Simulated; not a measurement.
# Hf3Ge: a trial structure relaxed, part 3 of 4

Aim: relax a trial structure of Hf3Ge and see where it ends.

DFT PBE, scalar-relativistic, plane waves, PAW. Earlier steps stand in the parts before.

### 4 Another rough relaxation

The end of the coarse run is made exact in the group found at a tolerance of 0.06 Å and reduced to its primitive cell.

input.yaml reads:

```yaml
crystal:
  lattice:
    - [5.7960345657, 0.0, 0.0]
    - [-2.8980172829, 5.0195131752, 0.0]
    - [0.0, 0.0, 2.9974057055]
  atoms:
    - { symbol: Hf, position: [0.5, 0.0, 0.0] }
    - { symbol: Hf, position: [0.0, 0.5, 0.0] }
    - { symbol: Hf, position: [0.5, 0.5, 0.0] }
    - { symbol: Ge, position: [0.0, 0.0, 0.0] }
basis:
  ecutwfc: 420
kpoints:
  mp_grid: { grid: [3, 3, 6] }
hamiltonian:
  xc: pbe
scf:
  occupations: { method: gaussian, width: 0.1 }
  lower_state_search: "off"
output:
  forces: true
  stress: true
  eigenvalues: true
relax:
  adjacent_minimum: "off"
  f_tol: 0.04
  max_steps: 70
  cell: { stress_tol: 0.4 }
```

Started as:

```bash
$ dft run input.yaml --threads 1 --pin off --max-ram 2560MiB --backend cpu --events-out ev --progress --plain --runs-dir out
```

The log of the run:

```text
Warning: RAYON_NUM_THREADS=1 ignored (pool sized by the plan → 1); use --threads N
Engine: dft, x86_64-unknown-linux-gnu
Pseudopotentials: kind: paw
Pseudopotential: Hf, paw, valence charge 26, recommended cutoff 420 eV (normal), Hf.paw
Pseudopotential: Ge, paw, valence charge 14, recommended cutoff 420 eV (normal), Ge.paw
Functional definition: PBE
  parameter kappa = 0.804
  parameter beta = 0.06672455060314922
  exchange = pbe_x(kappa = kappa, mu = beta*pi^2/3)
  correlation = pbe_c(beta = beta)
Crystal: 4 atoms, lattice volume = 87.204 Å³
Basis set: ecut = 420 eV, 1691 PW (Γ), exchange–correlation on 80×80×48 points (8 copies of the dense FFT grid, shifted against one another)
Bands: 56, of which v1, the nominal top of the filled ones, is band 46 counted from 1 (45 counted from 0)
Symmetry: 24 space group operations
Space group: P6/mmm (ITA 191), of the structure as read, at distance tolerance 4.4e-5 Å
k-points: 12 of 54
Non-local potential: Hf, projectors of the file, l = 0: 3, l = 1: 2, l = 2: 2, l = 3: 3
Non-local potential: Ge, projectors of the file, l = 0: 2, l = 1: 2, l = 2: 3, l = 3: 1
PAW form: soft (Blöchl's): semilocal exchange-correlation on the pseudo side does not see the compensation charge
PAW one-centre angular grid: Hf, 590 points (default); XC on 64 Gauss nodes
PAW one-centre angular grid: Ge, 590 points (default); XC on 64 Gauss nodes
Initial density: superposition of atomic densities (neutral atoms: chi_scale 0, normalization atom), corrected by the library's trained network
Initial wavefunctions: pseudopotential atomic-orbital guess
Functional: x = pbe(κ = 0.804, μ = 0.2195149727645171), c = pbe(β = 0.06672455060314922)
SCF iter   1: F=—  HF=-51457.780210 eV  |F-HF|=—  |Δ(HF+E_count)|=         —  Δρ=5.74e-3  dr2=2.62e-2  ethr=1.77e-3  ⟨swp⟩=5.3  Hψ=1998  notcnv=0  defer=7
preconditioner: auto → Kerker (q_TF=auto, 2.753 Å⁻¹)  [metal: Δε(μ)=0.080 eV  Ē_g=18.099 eV  σ=0.100 eV  W_gap=0.40  n_scr=32 (ndim 8)  ℏωp=36.9 eV  f_vac=0.000  D(μ)=3.79/eV (n_scr^D=32)]
SCF iter   2: F=—  HF=-51457.776996 eV  |F-HF|=—  |Δ(HF+E_count)|=   3.21e-3  Δρ=3.56e-3  dr2=1.13e-2  ethr=2.84e-5  ⟨swp⟩=1.4  Hψ=797  notcnv=0  defer=7
SCF iter   3: F=—  HF=-51457.775286 eV  |F-HF|=—  |Δ(HF+E_count)|=   1.71e-3  Δρ=7.29e-4  dr2=4.68e-4  ethr=1.23e-5  ⟨swp⟩=2.1  Hψ=1006  notcnv=0  defer=7
SCF iter   4: F=—  HF=-51457.774695 eV  |F-HF|=—  |Δ(HF+E_count)|=   5.91e-4  Δρ=4.98e-4  dr2=1.70e-4  ethr=5.09e-7  ⟨swp⟩=2.3  Hψ=1258  notcnv=0  defer=7
SCF iter   5: F=—  HF=-51457.774670 eV  |F-HF|=—  |Δ(HF+E_count)|=   2.49e-5  Δρ=1.15e-4  dr2=1.29e-5  ethr=1.85e-7  ⟨swp⟩=2.0  Hψ=1064  notcnv=0  defer=7
SCF iter   6: F=—  HF=-51457.774614 eV  |F-HF|=—  |Δ(HF+E_count)|=   5.54e-5  Δρ=4.24e-5  dr2=1.65e-6  ethr=1.40e-8  ⟨swp⟩=2.2  Hψ=1210  notcnv=0  defer=7
SCF iter   7: F=—  HF=-51457.774614 eV  |F-HF|=—  |Δ(HF+E_count)|=   5.49e-7  Δρ=2.20e-5  dr2=3.79e-7  ethr=1.79e-9  ⟨swp⟩=2.1  Hψ=1088  notcnv=0  defer=7
SCF iter   8: F=-51457.774614 eV  HF=-51457.774614 eV  |F-HF|=3.16e-8  |Δ(HF+E_count)|=   2.04e-7  Δρ=6.73e-6  dr2=4.87e-8  ethr=1.09e-10  ⟨swp⟩=9.9  Hψ=3244  notcnv=0
SCF 1 converged in 8 iterations: F = -51457.774614 eV  dr2 = 4.87e-8
relax step   1: F+E_penalty+E_count = -51457.77461354 eV  Δ(F+E_penalty+E_count) = +0.000e0 eV  max|allowed force component| = 1.327e-28 eV/Å  Δτ_max = 0.0000 Å  P = +1.076 GPa  Ω = 87.204 Å³  (8 SCF iters, dr2 threshold 1.00e-7 eV, accepted)
Crystal: 4 atoms, lattice volume = 87.522 Å³
Basis set: ecut = 420 eV, 1713 PW (Γ), exchange–correlation on 80×80×48 points (8 copies of the dense FFT grid, shifted against one another)
Initial density: handed on by an earlier stage of this run
Initial wavefunctions: those handed on with the density
iter 1 solved again at ethr=1.04e-4 eV; its pass at ethr=3.10e-3 eV (dr2=9.60e-2 eV) is discarded
SCF iter   1: F=—  HF=-51457.755530 eV  |F-HF|=—  |Δ(HF+E_count)|=         —  Δρ=9.55e-3  dr2=1.05e-1  ethr=1.04e-4  ⟨swp⟩=1.9  Hψ=3614  notcnv=0
preconditioner: auto → Kerker (q_TF=auto, 2.751 Å⁻¹)  [metal: Δε(μ)=0.113 eV  Ē_g=18.113 eV  σ=0.100 eV  W_gap=0.46  n_scr=32 (ndim 8)  ℏωp=36.8 eV  f_vac=0.000  D(μ)=2.70/eV (n_scr^D=14)]
SCF iter   2: F=—  HF=-51457.734074 eV  |F-HF|=—  |Δ(HF+E_count)|=   2.15e-2  Δρ=5.67e-3  dr2=3.94e-2  ethr=1.04e-4  ⟨swp⟩=1.0  Hψ=672  notcnv=0
preconditioner: auto → Resta (q_TF=auto, 2.751 Å⁻¹)  ε∞=5.1  [insulator: Δε(μ)=0.148 eV  Ē_g=18.107 eV  σ=0.100 eV  W_gap=0.54  n_scr=32 (ndim 8)  ℏωp=36.8 eV  f_vac=0.000  D(μ)=2.27/eV (n_scr^D=12)  ε∞_Penn≈5.1]
SCF iter   3: F=—  HF=-51457.722607 eV  |F-HF|=—  |Δ(HF+E_count)|=   1.15e-2  Δρ=7.31e-4  dr2=3.53e-4  ethr=4.28e-5  ⟨swp⟩=2.0  Hψ=1142  notcnv=0
SCF iter   4: F=—  HF=-51457.722680 eV  |F-HF|=—  |Δ(HF+E_count)|=   7.32e-5  Δρ=3.93e-4  dr2=1.13e-4  ethr=3.83e-7  ⟨swp⟩=2.5  Hψ=1254  notcnv=0
SCF iter   5: F=—  HF=-51457.722503 eV  |F-HF|=—  |Δ(HF+E_count)|=   1.77e-4  Δρ=9.41e-5  dr2=8.95e-6  ethr=1.22e-7  ⟨swp⟩=2.6  Hψ=1407  notcnv=0
SCF iter   6: F=—  HF=-51457.722501 eV  |F-HF|=—  |Δ(HF+E_count)|=   2.37e-6  Δρ=2.17e-5  dr2=3.08e-7  ethr=4.35e-10  ⟨swp⟩=6.8  Hψ=4155  notcnv=0
SCF iter   7: F=-51457.722501 eV  HF=-51457.722501 eV  |F-HF|=3.18e-7  |Δ(HF+E_count)|=   3.16e-8  Δρ=1.25e-5  dr2=1.04e-7  ethr=3.34e-10  ⟨swp⟩=5.7  Hψ=2898  notcnv=0
the search or the solves at the SCF's close seem to have found levels that the self-consistency loop had missed (the run counts 1). By its estimate they hold under 1e-12 electrons; where the run keeps them, the occupations were computed again with them
SCF 2 converged in 7 iterations: F = -51457.722501 eV  dr2 = 1.04e-7
relax step   2: F+E_penalty+E_count = -51457.72250057 eV  Δ(F+E_penalty+E_count) = +5.211e-2 eV  max|allowed force component| = 4.207e-29 eV/Å  Δτ_max = 0.0000 Å  P = -0.294 GPa  Ω = 87.522 Å³  energy of the carried Pulay correction = -1.874e-4 eV  (7 SCF iters, dr2 threshold 4.00e-7 eV, rejected (line search))
Crystal: 4 atoms, lattice volume = 87.938 Å³
Basis set: ecut = 420 eV, 1677 PW (Γ), exchange–correlation on 80×80×48 points (8 copies of the dense FFT grid, shifted against one another)
iter 1 solved again at ethr=4.03e-5 eV; its pass at ethr=3.10e-3 eV (dr2=3.71e-2 eV) is discarded
SCF iter   1: F=—  HF=-51457.833289 eV  |F-HF|=—  |Δ(HF+E_count)|=         —  Δρ=5.62e-3  dr2=3.88e-2  ethr=4.03e-5  ⟨swp⟩=1.8  Hψ=3370  notcnv=0
preconditioner: auto → Resta (q_TF=auto, 2.749 Å⁻¹)  ε∞=5.1  [insulator: Δε(μ)=0.142 eV  Ē_g=18.093 eV  σ=0.100 eV  W_gap=0.59  n_scr=32 (ndim 8)  ℏωp=36.7 eV  f_vac=0.000  D(μ)=2.60/eV (n_scr^D=14)  ε∞_Penn≈5.1]
SCF iter   2: F=—  HF=-51457.824160 eV  |F-HF|=—  |Δ(HF+E_count)|=   9.13e-3  Δρ=2.89e-3  dr2=1.01e-2  ethr=4.03e-5  ⟨swp⟩=1.1  Hψ=674  notcnv=0
SCF iter   3: F=—  HF=-51457.821223 eV  |F-HF|=—  |Δ(HF+E_count)|=   2.94e-3  Δρ=3.56e-4  dr2=8.29e-5  ethr=1.10e-5  ⟨swp⟩=2.0  Hψ=829  notcnv=0
SCF iter   4: F=—  HF=-51457.821187 eV  |F-HF|=—  |Δ(HF+E_count)|=   3.57e-5  Δρ=1.60e-4  dr2=1.69e-5  ethr=9.01e-8  ⟨swp⟩=2.2  Hψ=1229  notcnv=0
SCF iter   5: F=—  HF=-51457.821155 eV  |F-HF|=—  |Δ(HF+E_count)|=   3.21e-5  Δρ=3.50e-5  dr2=9.73e-7  ethr=1.83e-8  ⟨swp⟩=2.2  Hψ=1238  notcnv=0
SCF iter   6: F=—  HF=-51457.821148 eV  |F-HF|=—  |Δ(HF+E_count)|=   6.96e-6  Δρ=6.66e-6  dr2=3.34e-8  ethr=1.06e-9  ⟨swp⟩=2.2  Hψ=1031  notcnv=0
SCF iter   7: F=—  HF=-51457.821148 eV  |F-HF|=—  |Δ(HF+E_count)|=   5.62e-9  Δρ=1.21e-6  dr2=8.49e-10  ethr=2.78e-12  ⟨swp⟩=6.3  Hψ=3162  notcnv=0
SCF iter   8: F=-51457.821148 eV  HF=-51457.821148 eV  |F-HF|=1.31e-10  |Δ(HF+E_count)|=  4.51e-10  Δρ=2.58e-7  dr2=4.49e-11  ethr=1.00e-12  ⟨swp⟩=4.1  Hψ=2362  notcnv=0
SCF 3 converged in 8 iterations: F = -51457.821148 eV  dr2 = 4.49e-11
relax step   3: F+E_penalty+E_count = -51457.82114813 eV  Δ(F+E_penalty+E_count) = -4.653e-2 eV  max|allowed force component| = 4.207e-29 eV/Å  Δτ_max = 0.0000 Å  P = -0.377 GPa  Ω = 87.938 Å³  energy of the carried Pulay correction = -2.015e-4 eV  (8 SCF iters, accepted)
Crystal: 4 atoms, lattice volume = 87.348 Å³
iter 1 solved again at ethr=1.23e-6 eV; its pass at ethr=3.10e-3 eV (dr2=1.13e-3 eV) is discarded
SCF iter   1: F=—  HF=-51457.822664 eV  |F-HF|=—  |Δ(HF+E_count)|=         —  Δρ=6.45e-4  dr2=1.19e-3  ethr=1.23e-6  ⟨swp⟩=2.0  Hψ=2828  notcnv=0
preconditioner: auto → Kerker (q_TF=auto, 2.752 Å⁻¹)  [metal: Δε(μ)=0.101 eV  Ē_g=18.090 eV  σ=0.100 eV  W_gap=0.45  n_scr=32 (ndim 8)  ℏωp=36.8 eV  f_vac=0.000  D(μ)=2.49/eV (n_scr^D=14)]
SCF iter   2: F=—  HF=-51457.822510 eV  |F-HF|=—  |Δ(HF+E_count)|=   1.54e-4  Δρ=4.18e-4  dr2=5.72e-4  ethr=1.23e-6  ⟨swp⟩=1.0  Hψ=672  notcnv=0
SCF iter   3: F=—  HF=-51457.822380 eV  |F-HF|=—  |Δ(HF+E_count)|=   1.29e-4  Δρ=1.05e-4  dr2=1.87e-5  ethr=6.22e-7  ⟨swp⟩=2.0  Hψ=746  notcnv=0
SCF iter   4: F=—  HF=-51457.822342 eV  |F-HF|=—  |Δ(HF+E_count)|=   3.82e-5  Δρ=5.94e-5  dr2=4.20e-6  ethr=2.03e-8  ⟨swp⟩=2.0  Hψ=1123  notcnv=0
SCF iter   5: F=—  HF=-51457.822341 eV  |F-HF|=—  |Δ(HF+E_count)|=   1.08e-6  Δρ=2.81e-5  dr2=1.08e-6  ethr=4.56e-9  ⟨swp⟩=2.0  Hψ=1226  notcnv=0
SCF iter   6: F=-51457.822341 eV  HF=-51457.822341 eV  |F-HF|=1.44e-7  |Δ(HF+E_count)|=   3.47e-7  Δρ=1.27e-5  dr2=2.36e-7  ethr=4.35e-10  ⟨swp⟩=6.0  Hψ=2833  notcnv=0
SCF 4 converged in 6 iterations: F = -51457.822341 eV  dr2 = 2.36e-7
relax step   4: F+E_penalty+E_count = -51457.82234058 eV  Δ(F+E_penalty+E_count) = -1.192e-3 eV  max|allowed force component| = 1.115e-28 eV/Å  Δτ_max = 0.0000 Å  P = +0.174 GPa  Ω = 87.348 Å³  energy of the carried Pulay correction = -8.219e-5 eV  (6 SCF iters, dr2 threshold 4.00e-7 eV, accepted)
Basis set: ecut = 420 eV, 1677 PW (Γ), exchange–correlation on 80×80×40 points (8 copies of the dense FFT grid, shifted against one another)
Initial wavefunctions: pseudopotential atomic-orbital guess (no wavefunctions were taken with the density)
iter 1 solved again at ethr=8.17e-9 eV; its pass at ethr=3.10e-3 eV (dr2=7.52e-6 eV) is discarded
SCF iter   1: F=—  HF=-51457.821994 eV  |F-HF|=—  |Δ(HF+E_count)|=         —  Δρ=3.87e-4  dr2=2.98e-6  ethr=8.17e-9  ⟨swp⟩=4.2  Hψ=4362  notcnv=0
preconditioner: auto → Kerker (q_TF=auto, 2.752 Å⁻¹)  [metal: Δε(μ)=0.108 eV  Ē_g=18.096 eV  σ=0.100 eV  W_gap=0.47  n_scr=32 (ndim 8)  ℏωp=36.8 eV  f_vac=0.000  D(μ)=2.42/eV (n_scr^D=14)]
SCF iter   2: F=—  HF=-51457.822297 eV  |F-HF|=—  |Δ(HF+E_count)|=   3.03e-4  Δρ=1.97e-4  dr2=8.43e-7  ethr=3.24e-9  ⟨swp⟩=1.0  Hψ=672  notcnv=0
SCF iter   3: F=—  HF=-51457.822407 eV  |F-HF|=—  |Δ(HF+E_count)|=   1.10e-4  Δρ=4.86e-6  dr2=3.59e-8  ethr=9.17e-10  ⟨swp⟩=2.0  Hψ=1199  notcnv=0
SCF iter   4: F=—  HF=-51457.822407 eV  |F-HF|=—  |Δ(HF+E_count)|=   3.47e-8  Δρ=3.75e-6  dr2=2.04e-8  ethr=3.90e-11  ⟨swp⟩=2.0  Hψ=1124  notcnv=0
iter 5 did not close the SCF: its close was put off for the readings that it lacked (scf_convergence_deferred on its scf_iter line)
SCF iter   5: F=-51457.822407 eV  HF=-51457.822407 eV  |F-HF|=8.29e-10  |Δ(HF+E_count)|=   9.07e-9  Δρ=6.96e-7  dr2=5.47e-10  ethr=2.22e-11  ⟨swp⟩=2.1  Hψ=791  notcnv=0
SCF iter   6: F=-51457.822407 eV  HF=-51457.822407 eV  |F-HF|=1.09e-10  |Δ(HF+E_count)|=  2.18e-11  Δρ=2.10e-7  dr2=5.48e-11  ethr=1.00e-12  ⟨swp⟩=4.1  Hψ=2805  notcnv=0
SCF 5 converged in 6 iterations: F = -51457.822407 eV  dr2 = 5.48e-11
relax step   5: F+E_penalty+E_count = -51457.82240666 eV  Δ(F+E_penalty+E_count) = -6.608e-5 eV  max|allowed force component| = 1.662e-28 eV/Å  Δτ_max = 0.0000 Å  P = +0.175 GPa  Ω = 87.348 Å³  stress off target by 2.30e-1 GPa  SCF on the basis re-selected at this cell (its energy is not comparable with the rows above)  (6 SCF iters)
basis re-selected at this cell: Δ(F+E_penalty+E_count) = -6.608e-5 eV, ΔP = +0.001 GPa vs the last step (what re-selecting the basis moved, of the pressure what is left beyond the Pulay correction that the steps carried, after the strain that the cell walked since its last selection, with what the two solves' SCF thresholds leave and, on support functions, any second-order correction that the steps lacked; it is no measure of the basis error at this ecutwfc). The dense FFT grid was sized anew with the basis: this SCF ran on 40×40×20 points, the steps before it on 40×40×24, so part of this shift can come from that change (see relax.cell in the input reference). This SCF's stress stands 2.30e-1 GPa from its target on what of the cell is left free (relax.cell.stress_tol is 4.00e-1 GPa) and its largest allowed force component is 1.66e-28 eV/Å (relax.f_tol is 4.00e-2 eV/Å): within both
SCF converged after 6 iterations
Free energy (F): -51457.822407 eV
Harris-Foulkes:  -51457.822407 eV  (|F-HF|=1.09e-10)
Internal energy: -51457.810324 eV  (E = F + TS)
E sigma→0 (E₀):  -51457.816365 eV
Entropy (-TS):   -0.012083 eV (-3.021 meV/atom)
Fermi energy:    17.378707 eV
--- Per-component energies (eV) ---
  E_band       = -96.223751
  E_kinetic    = 1389.805088
  E_local      = -18494.376236  (includes V_loc(G=0)·N_el)
  E_nonlocal   = -3315.634638
  E_hartree    = 8617.893583
  E_xc         = -977.039275
  E_vxc        = -864.846348  (∫ρ·V_xc dr)
  E_paw        = -22802.952275  (= ΣΔE_a)
  E_vpaw       = 3953.041024  (= ΣTr[D̂ρ^β])
  E_aug_tail   = 0.000314  (compensation charges beyond the density's cutoff)
  E_ewald      = -15875.506886
  E_smearing   = -0.012083  (= −TS)
  E_closure    = 0.000000  (closes the sum)
  Σ components = -51457.822407   (vs F -51457.822407, Δ=0.00e0)
--- Forces (eV/Å), atoms counted from 1 ---
  atom   1  Hf    -0.00000000     0.00000000     0.00000000
  atom   2  Hf     0.00000000     0.00000000     0.00000000
  atom   3  Hf    -0.00000000     0.00000000     0.00000000
  atom   4  Ge    -0.00000000    -0.00000000     0.00000000
  max |Σ_I F_I| component: 6.73e-29 eV/Å
--- Stress (GPa, compression-positive) ---
        0.147471       0.000000       0.000000
        0.000000       0.147471      -0.000000
        0.000000      -0.000000       0.230041
  P = ⅓ Tr σ = 0.1750 GPa (1.750 kbar)
--- Band table (eV; the first three rows and the last of 12) ---
  k-point 0: bands = ["-44.3640", "-44.2812", "-44.2812", "-13.6902", "-13.3337", "-13.3337", "-12.7613", "-12.6728", "-12.5563", "-12.5563", "-12.5494", "-12.5494", "-7.1066", "-6.9765", "-6.9765", "-6.8960", "-6.8960", "5.6604", "5.6715", "5.6715", "5.6909", "5.6963", "5.6963", "5.6991", "5.7059", "5.7159", "5.7159", "5.7319", "5.7319", "5.7405", "5.7405", "5.7414", "5.7625", "5.7732", "5.7732", "5.7837", "5.7837", "5.8060", "7.2191", "12.1325", "14.7573", "14.7573", "15.1809", "15.1809", "15.6438", "16.7536", "16.7536", "18.3814", "19.5188", "19.8553", "20.7486", "20.7486", "20.9873", "20.9873", "23.3750", "23.7962"]
  k-point 1: bands = ["-44.3503", "-44.2680", "-44.2680", "-13.6595", "-13.3071", "-13.3071", "-12.9013", "-12.7691", "-12.7691", "-12.7413", "-12.5306", "-12.5306", "-7.0807", "-6.9857", "-6.9857", "-6.8949", "-6.8949", "5.6728", "5.6836", "5.6836", "5.6932", "5.6981", "5.7013", "5.7013", "5.7083", "5.7083", "5.7108", "5.7183", "5.7259", "5.7259", "5.7490", "5.7490", "5.7600", "5.7643", "5.7643", "5.7739", "5.7739", "5.8070", "7.6730", "12.7375", "15.3449", "15.3449", "15.3451", "15.3451", "16.1943", "16.5963", "17.6710", "17.6710", "19.3093", "19.6092", "19.6092", "20.9141", "20.9141", "21.3856", "21.4594", "22.1872"]
  k-point 2: bands = ["-44.3229", "-44.2415", "-44.2415", "-13.5974", "-13.3359", "-13.2533", "-13.2533", "-13.1759", "-13.1759", "-12.7011", "-12.4928", "-12.4928", "-7.0288", "-7.0040", "-7.0040", "-6.8927", "-6.8927", "5.6731", "5.6879", "5.6879", "5.6886", "5.6894", "5.7021", "5.7021", "5.7094", "5.7124", "5.7124", "5.7155", "5.7155", "5.7344", "5.7408", "5.7408", "5.7551", "5.7697", "5.7697", "5.7758", "5.7758", "5.8098", "8.8870", "13.9464", "14.8533", "15.5529", "15.5529", "15.7091", "16.2372", "16.2372", "18.2059", "18.2059", "18.6233", "20.5089", "20.5089", "20.5846", "21.0196", "21.2926", "21.2926", "21.3688"]
  k-point 11: bands = ["-44.2688", "-44.2688", "-44.2282", "-13.4579", "-13.4579", "-13.3713", "-13.1686", "-13.1686", "-13.1127", "-12.8286", "-12.8286", "-12.6039", "-7.0127", "-7.0127", "-6.9990", "-6.8865", "-6.8865", "5.6728", "5.6728", "5.6867", "5.6996", "5.7010", "5.7010", "5.7093", "5.7270", "5.7276", "5.7276", "5.7289", "5.7289", "5.7298", "5.7358", "5.7358", "5.7402", "5.7402", "5.7645", "5.7688", "5.7688", "5.7759", "10.7525", "13.3106", "15.0388", "15.0388", "15.4537", "15.4537", "17.1803", "17.1803", "17.5387", "17.5387", "18.0030", "18.7364", "19.6268", "20.6048", "20.6048", "22.0974", "22.0974", "22.2353"]
--- Relaxed structure (4 steps of the walk, 3 accepted, 1 SCFs on fresh bases) ---
  F+E_penalty+E_count = -51457.82240666 eV   max|allowed force component| = 1.662e-28 eV/Å   (the final SCF, on the basis selected at the relaxed cell)
  cell:  # Å, volume = 87.3476 Å³
    - [5.862802777538002, 2.920008269690377e-11, 4.19540769478782e-35]
    - [-2.9314013887942894, 5.077336142711277, 1.5356257954888605e-35]
    - [1.084822633348126e-34, 2.1696452666962519e-35, 2.934334124397242]
  atoms:
    - { symbol: Hf, position: [0.4999999999999999, -1.12060298652297e-70, 1.907517728383668e-35] }
    - { symbol: Hf, position: [5.551115123125783e-17, 0.49999999999999994, -3.982361573292219e-35] }
    - { symbol: Hf, position: [0.5, 0.5, 1.639795941943855e-35] }
    - { symbol: Ge, position: [2.6547672874787673e-36, -2.9975671276492262e-36, 4.350479029646963e-36] }
```

Wall time 21 s (1 thread of Intel Xeon at 2.70GHz, shared host); peak memory 0.43 GiB.

Relaxation path:

```
step  energy from step 1 (eV/cell)  largest force component (eV/Å)  pressure (GPa)  volume (Å³)
   1                        0.0000                          0.0000            1.08        87.20
   2                        0.0521                          0.0000           -0.29        87.52
   3                       -0.0465                          0.0000           -0.38        87.94
   4                       -0.0477                          0.0000            0.17        87.35
   5                       -0.0478                          0.0000            0.17        87.35
```

Step 1 is the start. Step 5 repeats the geometry before it on a plane-wave basis chosen anew for that cell, so its energy need not be comparable with the rows above. Step 2 was tried and not accepted.

|  | before | after | change |
| --- | --- | --- | --- |
| a (Å) | 5.796 | 5.863 | +1.2 % |
| b (Å) | 5.796 | 5.863 | +1.2 % |
| c (Å) | 2.997 | 2.934 | -2.1 % |
| volume (Å³/atom) | 21.80 | 21.84 | +0.2 % |
| shortest distance (Å) | 2.898 | 2.931 | +1.2 % |
| space group (0.01 Å) | P6/mmm | P6/mmm | same |

Forces and stress were held to the start's 24 operations: a distortion of lower symmetry was not tested.

(Part 3 of 4 ends here.)
